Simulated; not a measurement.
# BW: what a guessed cell relaxes into, part 2 of 3

Where does this trial cell of BW go when cell and atoms are let free?

DFT PBE, scalar-relativistic, plane waves, PAW.

## (3) Rough relaxation on the coarse mesh

The input, input.yaml:

```yaml
crystal:
  lattice:
    - [5.09407531, 0.0, 0.0]
    - [-2.54703765, 4.41159862, 0.0]
    - [0.0, 0.0, 3.70635897]
  atoms:
    - { symbol: B, position: [0.33333333, 0.66666667, 0.5] }
    - { symbol: B, position: [0.66666667, 0.33333333, 0.5] }
    - { symbol: B, position: [0.0, 0.0, 0.5] }
    - { symbol: W, position: [0.5, 0.0, 0.5] }
    - { symbol: W, position: [0.0, 0.5, 0.5] }
    - { symbol: W, position: [0.5, 0.5, 0.5] }
basis:
  ecutwfc: 420
kpoints:
  mp_grid: { grid: [6, 6, 6] }
hamiltonian:
  xc: pbe
scf:
  occupations: { method: gaussian, width: 0.1 }
  lower_state_search: "off"
output:
  forces: true
  stress: true
  eigenvalues: true
relax:
  adjacent_minimum: "off"
  f_tol: 0.04
  max_steps: 70
  cell: { stress_tol: 0.4 }
```

On the command line:

```
dft run input.yaml --threads 1 --pin off --max-ram 2560MiB --backend cpu --events-out ev --progress --plain --runs-dir out
```

Log:

```text
Warning: RAYON_NUM_THREADS=1 ignored (pool sized by the plan → 1); use --threads N
Engine: dft, x86_64-unknown-linux-gnu
Pseudopotentials: kind: paw
Pseudopotential: B, paw, valence charge 3, recommended cutoff 420 eV (normal), B.paw
Pseudopotential: W, paw, valence charge 14, recommended cutoff 420 eV (normal), W.paw
Functional definition: PBE
  parameter kappa = 0.804
  parameter beta = 0.06672455060314922
  exchange = pbe_x(kappa = kappa, mu = beta*pi^2/3)
  correlation = pbe_c(beta = beta)
Crystal: 6 atoms, lattice volume = 83.293 Å³
Basis set: ecut = 420 eV, 1627 PW (Γ), exchange–correlation on 72×72×50 points (8 copies of the dense FFT grid, shifted against one another)
Bands: 32, of which v1, the nominal top of the filled ones, is band 26 counted from 1 (25 counted from 0)
Symmetry: 24 space group operations
Space group: P6/mmm (ITA 191), of the structure as read, at distance tolerance 4.4e-5 Å
k-points: 28 of 216
Non-local potential: B, projectors of the file, l = 0: 2, l = 1: 2, l = 2: 1
Non-local potential: W, projectors of the file, l = 0: 3, l = 1: 2, l = 2: 2, l = 3: 1
PAW form: soft (Blöchl's): semilocal exchange-correlation on the pseudo side does not see the compensation charge
PAW one-centre angular grid: B, 110 points (default); XC on 64 Gauss nodes
PAW one-centre angular grid: W, 590 points (default); XC on 64 Gauss nodes
Initial density: superposition of atomic densities (neutral atoms: chi_scale 0, normalization atom), corrected by the library's trained network
Initial wavefunctions: pseudopotential atomic-orbital guess
Functional: x = pbe(κ = 0.804, μ = 0.2195149727645171), c = pbe(β = 0.06672455060314922)
SCF iter   1: F=—  HF=-31572.716758 eV  |F-HF|=—  |Δ(HF+E_count)|=         —  Δρ=2.37e-2  dr2=3.55e-1  ethr=1.77e-3  ⟨swp⟩=7.0  Hψ=4066  notcnv=0
preconditioner: auto → LDOS  [metal: Δε(μ)=0.025 eV  Ē_g=6.818 eV  σ=0.100 eV  W_gap=0.14  n_scr=26 (ndim 8)  ℏωp=21.1 eV  f_vac=0.016  D(μ)=3.26/eV (n_scr^D=26)  β→1.0]
SCF iter   2: F=—  HF=-31572.682067 eV  |F-HF|=—  |Δ(HF+E_count)|=   3.47e-2  Δρ=6.24e-3  dr2=2.41e-2  ethr=6.96e-4  ⟨swp⟩=2.1  Hψ=1551  notcnv=0  defer=39
preconditioner: auto → Kerker (q_TF=auto, 2.514 Å⁻¹)  [metal: Δε(μ)=0.004 eV  Ē_g=6.864 eV  σ=0.100 eV  W_gap=0.02  n_scr=26 (ndim 8)  ℏωp=21.1 eV  f_vac=0.010  D(μ)=3.40/eV (n_scr^D=26)  β→0.5]
SCF iter   3: F=—  HF=-31572.675548 eV  |F-HF|=—  |Δ(HF+E_count)|=   6.52e-3  Δρ=1.99e-3  dr2=2.67e-3  ethr=4.72e-5  ⟨swp⟩=2.0  Hψ=1212  notcnv=0  defer=39
SCF iter   4: F=—  HF=-31572.676525 eV  |F-HF|=—  |Δ(HF+E_count)|=   9.78e-4  Δρ=4.09e-4  dr2=2.41e-4  ethr=5.24e-6  ⟨swp⟩=2.0  Hψ=1146  notcnv=0  defer=39
SCF iter   5: F=—  HF=-31572.676578 eV  |F-HF|=—  |Δ(HF+E_count)|=   5.26e-5  Δρ=1.38e-4  dr2=2.97e-5  ethr=4.72e-7  ⟨swp⟩=2.0  Hψ=1189  notcnv=0  defer=39
SCF iter   6: F=—  HF=-31572.676630 eV  |F-HF|=—  |Δ(HF+E_count)|=   5.17e-5  Δρ=4.22e-5  dr2=2.28e-6  ethr=5.81e-8  ⟨swp⟩=2.0  Hψ=1222  notcnv=0  defer=39
SCF iter   7: F=—  HF=-31572.676631 eV  |F-HF|=—  |Δ(HF+E_count)|=   1.49e-6  Δρ=1.31e-5  dr2=2.81e-7  ethr=4.48e-9  ⟨swp⟩=2.0  Hψ=1142  notcnv=0  defer=39
SCF iter   8: F=-31572.676631 eV  HF=-31572.676631 eV  |F-HF|=3.29e-9  |Δ(HF+E_count)|=   1.55e-7  Δρ=3.83e-6  dr2=2.27e-8  ethr=1.96e-10  ⟨swp⟩=10.6  Hψ=3934  notcnv=0
SCF 1 converged in 8 iterations: F = -31572.676631 eV  dr2 = 2.27e-8
relax step   1: F+E_penalty+E_count = -31572.67663140 eV  Δ(F+E_penalty+E_count) = +0.000e0 eV  max|allowed force component| = 5.921e-16 eV/Å  Δτ_max = 0.0000 Å  P = +165.962 GPa  Ω = 83.293 Å³  (8 SCF iters, dr2 threshold 1.00e-7 eV, accepted)
Crystal: 6 atoms, lattice volume = 91.387 Å³
Basis set: ecut = 420 eV, 1771 PW (Γ), exchange–correlation on 72×72×50 points (8 copies of the dense FFT grid, shifted against one another)
Initial density: handed on by an earlier stage of this run
Initial wavefunctions: those handed on with the density
iter 1 solved again at ethr=2.82e-3 eV; its pass at ethr=3.10e-3 eV (dr2=1.44e0 eV) is discarded
SCF iter   1: F=—  HF=-31583.857177 eV  |F-HF|=—  |Δ(HF+E_count)|=         —  Δρ=2.97e-2  dr2=1.45e0  ethr=2.82e-3  ⟨swp⟩=1.0  Hψ=5182  notcnv=0
preconditioner: auto → LDOS  [metal: Δε(μ)=0.087 eV  Ē_g=5.960 eV  σ=0.100 eV  W_gap=0.46  n_scr=26 (ndim 8)  ℏωp=20.2 eV  f_vac=0.014  D(μ)=2.48/eV (n_scr^D=20)  β→1.0]
SCF iter   2: F=—  HF=-31583.496888 eV  |F-HF|=—  |Δ(HF+E_count)|=   3.60e-1  Δρ=1.79e-2  dr2=5.72e-1  ethr=2.82e-3  ⟨swp⟩=4.3  Hψ=2176  notcnv=0  defer=1
preconditioner: auto → Kerker (q_TF=auto, 2.476 Å⁻¹)  [metal: Δε(μ)=0.080 eV  Ē_g=6.270 eV  σ=0.100 eV  W_gap=0.41  n_scr=26 (ndim 8)  ℏωp=20.2 eV  f_vac=0.004  D(μ)=3.15/eV (n_scr^D=26)  β→0.5]
SCF iter   3: F=—  HF=-31583.370390 eV  |F-HF|=—  |Δ(HF+E_count)|=   1.26e-1  Δρ=3.60e-3  dr2=1.31e-2  ethr=1.12e-3  ⟨swp⟩=2.8  Hψ=1629  notcnv=0  defer=40
SCF iter   4: F=—  HF=-31583.370001 eV  |F-HF|=—  |Δ(HF+E_count)|=   3.89e-4  Δρ=1.13e-3  dr2=1.61e-3  ethr=2.57e-5  ⟨swp⟩=2.0  Hψ=1199  notcnv=0  defer=40
SCF iter   5: F=—  HF=-31583.370019 eV  |F-HF|=—  |Δ(HF+E_count)|=   1.82e-5  Δρ=2.96e-4  dr2=1.25e-4  ethr=3.15e-6  ⟨swp⟩=2.0  Hψ=1170  notcnv=0  defer=40
SCF iter   6: F=—  HF=-31583.370059 eV  |F-HF|=—  |Δ(HF+E_count)|=   3.97e-5  Δρ=8.71e-5  dr2=7.99e-6  ethr=2.44e-7  ⟨swp⟩=2.0  Hψ=1244  notcnv=0  defer=40
SCF iter   7: F=—  HF=-31583.370063 eV  |F-HF|=—  |Δ(HF+E_count)|=   4.56e-6  Δρ=2.05e-5  dr2=7.96e-7  ethr=1.57e-8  ⟨swp⟩=2.0  Hψ=1169  notcnv=0  defer=40
SCF iter   8: F=-31583.370064 eV  HF=-31583.370064 eV  |F-HF|=4.03e-8  |Δ(HF+E_count)|=   3.16e-7  Δρ=7.12e-6  dr2=1.04e-7  ethr=1.18e-9  ⟨swp⟩=10.7  Hψ=3830  notcnv=0
SCF 2 converged in 8 iterations: F = -31583.370064 eV  dr2 = 1.04e-7
relax step   2: F+E_penalty+E_count = -31583.37006382 eV  Δ(F+E_penalty+E_count) = -1.069e1 eV  max|allowed force component| = 4.431e-16 eV/Å  Δτ_max = 0.0000 Å  P = +107.603 GPa  Ω = 91.387 Å³  energy of the carried Pulay correction = -8.017e-3 eV  (8 SCF iters, dr2 threshold 6.00e-7 eV, accepted)
Crystal: 6 atoms, lattice volume = 99.569 Å³
Basis set: ecut = 420 eV, 1969 PW (Γ), exchange–correlation on 72×72×50 points (8 copies of the dense FFT grid, shifted against one another)
iter 1 solved again at ethr=2.02e-3 eV; its pass at ethr=3.10e-3 eV (dr2=1.03e0 eV) is discarded
SCF iter   1: F=—  HF=-31591.214014 eV  |F-HF|=—  |Δ(HF+E_count)|=         —  Δρ=2.44e-2  dr2=1.04e0  ethr=2.02e-3  ⟨swp⟩=1.0  Hψ=5125  notcnv=0
preconditioner: auto → LDOS  [metal: Δε(μ)=0.028 eV  Ē_g=5.369 eV  σ=0.100 eV  W_gap=0.16  n_scr=26 (ndim 8)  ℏωp=19.3 eV  f_vac=0.011  D(μ)=5.00/eV (n_scr^D=44)  β→1.0]
SCF iter   2: F=—  HF=-31590.936485 eV  |F-HF|=—  |Δ(HF+E_count)|=   2.78e-1  Δρ=1.34e-2  dr2=2.19e-1  ethr=2.02e-3  ⟨swp⟩=2.9  Hψ=1570  notcnv=0
preconditioner: auto → Kerker (q_TF=auto, 2.440 Å⁻¹)  [metal: Δε(μ)=0.045 eV  Ē_g=5.580 eV  σ=0.100 eV  W_gap=0.25  n_scr=26 (ndim 8)  ℏωp=19.3 eV  f_vac=0.001  D(μ)=6.72/eV (n_scr^D=70)  β→0.5]
SCF iter   3: F=—  HF=-31590.894469 eV  |F-HF|=—  |Δ(HF+E_count)|=   4.20e-2  Δρ=3.32e-3  dr2=8.67e-3  ethr=4.30e-4  ⟨swp⟩=2.1  Hψ=1551  notcnv=0  defer=29
SCF iter   4: F=—  HF=-31590.894720 eV  |F-HF|=—  |Δ(HF+E_count)|=   2.51e-4  Δρ=9.58e-4  dr2=1.16e-3  ethr=1.70e-5  ⟨swp⟩=2.1  Hψ=1215  notcnv=0  defer=29
SCF iter   5: F=—  HF=-31590.894789 eV  |F-HF|=—  |Δ(HF+E_count)|=   6.93e-5  Δρ=2.30e-4  dr2=8.42e-5  ethr=2.28e-6  ⟨swp⟩=2.4  Hψ=1263  notcnv=0  defer=29
SCF iter   6: F=—  HF=-31590.894822 eV  |F-HF|=—  |Δ(HF+E_count)|=   3.26e-5  Δρ=7.42e-5  dr2=7.40e-6  ethr=1.65e-7  ⟨swp⟩=2.0  Hψ=1192  notcnv=0  defer=29
SCF iter   7: F=—  HF=-31590.894827 eV  |F-HF|=—  |Δ(HF+E_count)|=   4.51e-6  Δρ=2.22e-5  dr2=8.38e-7  ethr=1.45e-8  ⟨swp⟩=2.0  Hψ=1231  notcnv=0  defer=29
SCF iter   8: F=-31590.894827 eV  HF=-31590.894827 eV  |F-HF|=3.06e-8  |Δ(HF+E_count)|=   6.07e-7  Δρ=6.33e-6  dr2=8.60e-8  ethr=1.18e-9  ⟨swp⟩=9.5  Hψ=3781  notcnv=0
SCF 3 converged in 8 iterations: F = -31590.894827 eV  dr2 = 8.60e-8
relax step   3: F+E_penalty+E_count = -31590.89482716 eV  Δ(F+E_penalty+E_count) = -7.525e0 eV  max|allowed force component| = 5.058e-16 eV/Å  Δτ_max = 0.0000 Å  P = +69.532 GPa  Ω = 99.569 Å³  energy of the carried Pulay correction = -1.529e-2 eV  (8 SCF iters, dr2 threshold 6.00e-7 eV, accepted)
[... from here on, the SCF cycles and remarks between the steps are left out ...]
relax step   4: F+E_penalty+E_count = -31596.03595220 eV  Δ(F+E_penalty+E_count) = -5.141e0 eV  max|allowed force component| = 2.375e-16 eV/Å  Δτ_max = 0.0000 Å  P = +43.488 GPa  Ω = 107.377 Å³  energy of the carried Pulay correction = -2.153e-2 eV  (7 SCF iters, dr2 threshold 6.00e-7 eV, accepted)
relax step   5: F+E_penalty+E_count = -31599.68821774 eV  Δ(F+E_penalty+E_count) = -3.652e0 eV  max|allowed force component| = 5.782e-17 eV/Å  Δτ_max = 0.0000 Å  P = +23.072 GPa  Ω = 113.531 Å³  energy of the carried Pulay correction = -2.575e-2 eV  (7 SCF iters, dr2 threshold 6.00e-7 eV, accepted)
relax step   6: F+E_penalty+E_count = -31601.96782190 eV  Δ(F+E_penalty+E_count) = -2.280e0 eV  max|allowed force component| = 1.365e-16 eV/Å  Δτ_max = 0.0000 Å  P = +9.818 GPa  Ω = 115.257 Å³  energy of the carried Pulay correction = -2.618e-2 eV  (7 SCF iters, dr2 threshold 6.00e-7 eV, accepted)
relax step   7: F+E_penalty+E_count = -31603.19160985 eV  Δ(F+E_penalty+E_count) = -1.224e0 eV  max|allowed force component| = 1.465e-16 eV/Å  Δτ_max = 0.0000 Å  P = +2.683 GPa  Ω = 113.954 Å³  energy of the carried Pulay correction = -2.438e-2 eV  (6 SCF iters, dr2 threshold 6.00e-7 eV, accepted)
relax step   8: F+E_penalty+E_count = -31603.92344561 eV  Δ(F+E_penalty+E_count) = -7.318e-1 eV  max|allowed force component| = 1.773e-16 eV/Å  Δτ_max = 0.0000 Å  P = +0.668 GPa  Ω = 109.997 Å³  energy of the carried Pulay correction = -2.061e-2 eV  (6 SCF iters, dr2 threshold 6.00e-7 eV, accepted)
relax step   9: F+E_penalty+E_count = -31604.56313489 eV  Δ(F+E_penalty+E_count) = -6.397e-1 eV  max|allowed force component| = 5.782e-17 eV/Å  Δτ_max = 0.0000 Å  P = +0.560 GPa  Ω = 105.269 Å³  energy of the carried Pulay correction = -1.610e-2 eV  (6 SCF iters, dr2 threshold 6.00e-7 eV, accepted)
relax step  10: F+E_penalty+E_count = -31605.28432245 eV  Δ(F+E_penalty+E_count) = -7.212e-1 eV  max|allowed force component| = 8.095e-17 eV/Å  Δτ_max = 0.0000 Å  P = +3.091 GPa  Ω = 100.501 Å³  energy of the carried Pulay correction = -1.137e-2 eV  (6 SCF iters, dr2 threshold 6.00e-7 eV, accepted)
relax step  11: F+E_penalty+E_count = -31605.77234759 eV  Δ(F+E_penalty+E_count) = -4.880e-1 eV  max|allowed force component| = 6.438e-17 eV/Å  Δτ_max = 0.0000 Å  P = +8.222 GPa  Ω = 95.984 Å³  energy of the carried Pulay correction = -6.640e-3 eV  (6 SCF iters, dr2 threshold 6.00e-7 eV, accepted)
relax step  12: F+E_penalty+E_count = -31605.87315900 eV  Δ(F+E_penalty+E_count) = -1.008e-1 eV  max|allowed force component| = 5.860e-17 eV/Å  Δτ_max = 0.0000 Å  P = +0.660 GPa  Ω = 98.692 Å³  energy of the carried Pulay correction = -8.806e-3 eV  (6 SCF iters, dr2 threshold 6.00e-7 eV, accepted)
relax step  13: F+E_penalty+E_count = -31605.87674797 eV  Δ(F+E_penalty+E_count) = -3.589e-3 eV  max|allowed force component| = 8.095e-18 eV/Å  Δτ_max = 0.0000 Å  P = -1.794 GPa  Ω = 100.279 Å³  energy of the carried Pulay correction = -1.037e-2 eV  (6 SCF iters, dr2 threshold 6.00e-7 eV, accepted)
relax step  14: F+E_penalty+E_count = -31605.88807357 eV  Δ(F+E_penalty+E_count) = -1.133e-2 eV  max|allowed force component| = 3.431e-17 eV/Å  Δτ_max = 0.0000 Å  P = +0.140 GPa  Ω = 99.170 Å³  energy of the carried Pulay correction = -9.328e-3 eV  (6 SCF iters, dr2 threshold 6.00e-7 eV, accepted)
relax step  15: F+E_penalty+E_count = -31607.10882690 eV  Δ(F+E_penalty+E_count) = -1.221e0 eV  max|allowed force component| = 2.621e-17 eV/Å  Δτ_max = 0.0000 Å  P = +12.220 GPa  Ω = 99.170 Å³  stress off target by 1.79e1 GPa  SCF on the basis re-selected at this cell (its energy is not comparable with the rows above)  (7 SCF iters)
relax step  16: F+E_penalty+E_count = -31607.51768871 eV  Δ(F+E_penalty+E_count) = -4.089e-1 eV  max|allowed force component| = 2.602e-17 eV/Å  Δτ_max = 0.0000 Å  P = +4.866 GPa  Ω = 104.407 Å³  energy of the carried Pulay correction = -3.300e-3 eV  (6 SCF iters, dr2 threshold 6.00e-7 eV, accepted)
relax step  17: F+E_penalty+E_count = -31607.61464574 eV  Δ(F+E_penalty+E_count) = -9.696e-2 eV  max|allowed force component| = 8.404e-17 eV/Å  Δτ_max = 0.0000 Å  P = +0.899 GPa  Ω = 108.102 Å³  energy of the carried Pulay correction = -6.200e-3 eV  (6 SCF iters, dr2 threshold 6.00e-7 eV, accepted)
relax step  18: F+E_penalty+E_count = -31607.61637345 eV  Δ(F+E_penalty+E_count) = -1.728e-3 eV  max|allowed force component| = 3.200e-17 eV/Å  Δτ_max = 0.0000 Å  P = -0.002 GPa  Ω = 108.936 Å³  energy of the carried Pulay correction = -6.918e-3 eV  (6 SCF iters, dr2 threshold 6.00e-7 eV, accepted)
Basis set: ecut = 420 eV, 2121 PW (Γ), exchange–correlation on 100×100×36 points (8 copies of the dense FFT grid, shifted against one another)
iter 1 solved again at ethr=4.93e-8 eV; its pass at ethr=3.10e-3 eV (dr2=2.52e-5 eV) is discarded
SCF iter   1: F=—  HF=-31607.623074 eV  |F-HF|=—  |Δ(HF+E_count)|=         —  Δρ=3.03e-4  dr2=8.59e-6  ethr=4.93e-8  ⟨swp⟩=3.4  Hψ=6115  notcnv=0
preconditioner: auto → Kerker (q_TF=auto, 2.404 Å⁻¹)  [metal: Δε(μ)=0.038 eV  Ē_g=4.800 eV  σ=0.100 eV  W_gap=0.21  n_scr=18 (ndim 8)  ℏωp=18.5 eV  f_vac=0.000  D(μ)=4.15/eV (n_scr^D=20)]
SCF iter   2: F=—  HF=-31607.623364 eV  |F-HF|=—  |Δ(HF+E_count)|=   2.90e-4  Δρ=1.58e-4  dr2=2.21e-6  ethr=1.69e-8  ⟨swp⟩=2.5  Hψ=1231  notcnv=0
SCF iter   3: F=—  HF=-31607.623466 eV  |F-HF|=—  |Δ(HF+E_count)|=   1.01e-4  Δρ=7.93e-6  dr2=2.30e-8  ethr=4.32e-9  ⟨swp⟩=2.0  Hψ=1297  notcnv=0
iter 4 did not close the SCF: its close was put off for the readings that it lacked (scf_convergence_deferred on its scf_iter line)
SCF iter   4: F=-31607.623466 eV  HF=-31607.623466 eV  |F-HF|=3.46e-10  |Δ(HF+E_count)|=   7.04e-8  Δρ=1.26e-6  dr2=3.37e-9  ethr=4.52e-11  ⟨swp⟩=2.0  Hψ=1264  notcnv=0
iter 5 did not close the SCF: its close was put off for the readings that it lacked (scf_convergence_deferred on its scf_iter line)
SCF iter   5: F=-31607.623466 eV  HF=-31607.623466 eV  |F-HF|=2.91e-11  |Δ(HF+E_count)|=   1.16e-9  Δρ=3.29e-7  dr2=2.10e-10  ethr=6.60e-12  ⟨swp⟩=2.0  Hψ=1018  notcnv=0
SCF iter   6: F=-31607.623466 eV  HF=-31607.623466 eV  |F-HF|=0.00e0  |Δ(HF+E_count)|=  3.27e-11  Δρ=8.53e-8  dr2=2.57e-11  ethr=1.00e-12  ⟨swp⟩=2.0  Hψ=2262  notcnv=0
SCF 19 converged in 6 iterations: F = -31607.623466 eV  dr2 = 2.57e-11
relax step  19: F+E_penalty+E_count = -31607.62346568 eV  Δ(F+E_penalty+E_count) = -7.092e-3 eV  max|allowed force component| = 1.927e-17 eV/Å  Δτ_max = 0.0000 Å  P = -0.014 GPa  Ω = 108.936 Å³  stress off target by 2.03e-1 GPa  SCF on the basis re-selected at this cell (its energy is not comparable with the rows above)  (6 SCF iters)
basis re-selected at this cell: Δ(F+E_penalty+E_count) = -7.092e-3 eV, ΔP = -0.012 GPa vs the last step (what re-selecting the basis moved, of the pressure what is left beyond the Pulay correction that the steps carried, after the strain that the cell walked since its last selection, with what the two solves' SCF thresholds leave and, on support functions, any second-order correction that the steps lacked; it is no measure of the basis error at this ecutwfc). The dense FFT grid was sized anew with the basis: this SCF ran on 50×50×18 points, the steps before it on 48×48×18, so part of this shift can come from that change (see relax.cell in the input reference). This SCF's stress stands 2.03e-1 GPa from its target on what of the cell is left free (relax.cell.stress_tol is 4.00e-1 GPa) and its largest allowed force component is 1.93e-17 eV/Å (relax.f_tol is 4.00e-2 eV/Å): within both
SCF converged after 6 iterations
Free energy (F): -31607.623466 eV
Harris-Foulkes:  -31607.623466 eV  (|F-HF|=0.00e0)
Internal energy: -31607.602739 eV  (E = F + TS)
E sigma→0 (E₀):  -31607.613102 eV
Entropy (-TS):   -0.020726 eV (-3.454 meV/atom)
Fermi energy:    10.242409 eV
--- Per-component energies (eV) ---
  E_band       = -701.784191
  E_kinetic    = 1468.451134
  E_local      = -4474.685856  (includes V_loc(G=0)·N_el)
  E_nonlocal   = 54.737374
  E_hartree    = 1723.423438
  E_xc         = -882.683599
  E_vxc        = -811.595994  (∫ρ·V_xc dr)
  E_paw        = -25925.541560  (= ΣΔE_a)
  E_vpaw       = -385.537782  (= ΣTr[D̂ρ^β])
  E_aug_tail   = -0.000194  (compensation charges beyond the density's cutoff)
  E_ewald      = -3571.303476
  E_smearing   = -0.020726  (= −TS)
  E_closure    = 0.000000  (closes the sum)
  Σ components = -31607.623466   (vs F -31607.623466, Δ=0.00e0)
--- Forces (eV/Å), atoms counted from 1 ---
  atom   1  B     -0.00000000    -0.00000000    -0.00000000
  atom   2  B      0.00000000     0.00000000     0.00000000
  atom   3  B     -0.00000000    -0.00000000     0.00000000
  atom   4  W      0.00000000    -0.00000000     0.00000000
  atom   5  W     -0.00000000    -0.00000000     0.00000000
  atom   6  W     -0.00000000     0.00000000     0.00000000
  max |Σ_I F_I| component: 1.62e-17 eV/Å
--- Stress (GPa, compression-positive) ---
        0.081323      -0.000000       0.000000
       -0.000000       0.081323       0.000000
        0.000000      -0.000000      -0.203164
  P = ⅓ Tr σ = -0.0135 GPa (-0.135 kbar)
--- Band table (eV; the first three rows and the last of 28) ---
  k-point 0: bands = ["-63.7140", "-63.7120", "-63.7120", "-28.1638", "-28.0912", "-28.0912", "-28.0169", "-28.0169", "-27.9987", "-26.7737", "-26.7695", "-26.7695", "-0.0692", "3.0803", "3.3739", "4.4130", "4.4130", "5.4460", "5.6996", "5.6996", "8.0209", "8.0209", "8.9185", "9.0233", "9.0233", "10.5529", "10.5529", "10.9886", "10.9886", "11.3680", "12.7250", "14.3107"]
  k-point 1: bands = ["-63.6548", "-63.6528", "-63.6528", "-28.0867", "-28.0178", "-28.0178", "-27.9453", "-27.9453", "-27.9278", "-27.4315", "-27.4250", "-27.4250", "0.5609", "3.3079", "3.9375", "5.1330", "5.1330", "7.3659", "7.6215", "7.6215", "8.1313", "8.1313", "9.4072", "9.4251", "9.4251", "10.5887", "10.5887", "10.8392", "11.3750", "11.3750", "11.6378", "11.8926"]
  k-point 2: bands = ["-63.5349", "-63.5330", "-63.5330", "-28.6245", "-28.6146", "-28.6146", "-27.9288", "-27.8676", "-27.8676", "-27.7989", "-27.7989", "-27.7829", "2.1969", "3.7100", "5.5841", "6.2905", "6.2905", "7.4732", "7.4732", "8.5365", "8.7916", "8.7916", "8.9573", "9.0037", "10.2534", "10.2534", "10.4669", "11.4645", "11.4645", "12.1970", "12.2290", "12.2584"]
  k-point 27: bands = ["-63.4733", "-63.4733", "-63.4724", "-29.1665", "-29.1665", "-29.1609", "-27.8171", "-27.8171", "-27.7841", "-27.7310", "-27.7189", "-27.7189", "4.6833", "4.6833", "4.8281", "4.8281", "6.9926", "7.3431", "7.5079", "7.5079", "7.5125", "8.1672", "8.8896", "9.1575", "9.7089", "9.7089", "10.7812", "10.7812", "10.9583", "10.9583", "12.2025", "13.3361"]
--- Relaxed structure (17 steps of the walk, 17 accepted, 2 SCFs on fresh bases) ---
  F+E_penalty+E_count = -31607.62346568 eV   max|allowed force component| = 1.927e-17 eV/Å   (the final SCF, on the basis selected at the relaxed cell)
  cell:  # Å, volume = 108.9360 Å³
    - [7.192909774219664, -4.076135573344696e-9, 6.408221228999472e-18]
    - [-3.5964548835797947, 6.229242593641688, -3.204110611354798e-18]
    - [4.6625082685253474e-18, 2.7241672683397103e-35, 2.431261029806931]
  atoms:
    - { symbol: B, position: [0.33333333333333326, 0.6666666666666666, 0.49999999999999994] }
    - { symbol: B, position: [0.6666666666666665, 0.3333333333333333, 0.49999999999999994] }
    - { symbol: B, position: [9.14816723583937e-34, 4.311224966882937e-34, 0.49999999999999994] }
    - { symbol: W, position: [0.49999999999999994, -2.120793516782817e-28, 0.49999999999999994] }
    - { symbol: W, position: [-3.2410445955834585e-19, 0.49999999999999994, 0.49999999999999994] }
    - { symbol: W, position: [0.49999999999999994, 0.5, 0.49999999999999994] }
```

It took 100 s on 1 thread of Intel Xeon Platinum 8259CL at 2.50GHz (Skylake/Cascade Lake), shared host; peak memory 0.47 GiB.

The steps of the relaxation:

| step | E - E(step 1) (eV/cell) | largest force component (eV/Å) | pressure (GPa) | volume (Å³) |
| --- | --- | --- | --- | --- |
| 1 | 0.0000 | 0.0000 | 165.96 | 83.29 |
| 2 | -10.6934 | 0.0000 | 107.60 | 91.39 |
| 3 | -18.2182 | 0.0000 | 69.53 | 99.57 |
| 4 | -23.3593 | 0.0000 | 43.49 | 107.38 |
| 5 | -27.0116 | 0.0000 | 23.07 | 113.53 |
| 6 | -29.2912 | 0.0000 | 9.82 | 115.26 |
| 7 | -30.5150 | 0.0000 | 2.68 | 113.95 |
| 8 | -31.2468 | 0.0000 | 0.67 | 110.00 |
| 9 | -31.8865 | 0.0000 | 0.56 | 105.27 |
| 10 | -32.6077 | 0.0000 | 3.09 | 100.50 |
| 11 | -33.0957 | 0.0000 | 8.22 | 95.98 |
| 12 | -33.1965 | 0.0000 | 0.66 | 98.69 |
| 13 | -33.2001 | 0.0000 | -1.79 | 100.28 |
| 14 | -33.2114 | 0.0000 | 0.14 | 99.17 |
| 15 | -34.4322 | 0.0000 | 12.22 | 99.17 |
| 16 | -34.8411 | 0.0000 | 4.87 | 104.41 |
| 17 | -34.9380 | 0.0000 | 0.90 | 108.10 |
| 18 | -34.9397 | 0.0000 | 0.00 | 108.94 |
| 19 | -34.9468 | 0.0000 | -0.01 | 108.94 |

Step 1 is the start. Steps 15, 19 each repeat the geometry before them on a plane-wave basis chosen anew, so the energy can jump there without any move.

|  | before | after | change |
| --- | --- | --- | --- |
| a (Å) | 5.094 | 7.193 | +41.2 % |
| b (Å) | 5.094 | 7.193 | +41.2 % |
| c (Å) | 3.706 | 2.431 | -34.4 % |
| volume (Å³/atom) | 13.88 | 18.16 | +30.8 % |
| shortest distance (Å) | 1.471 | 2.076 | +41.2 % |
| space group (0.01 Å) | P6/mmm | P6/mmm | same |

The run keeps the 24 symmetry operations of the start, so it could not have lowered the symmetry.

[end of part 2 of 3]
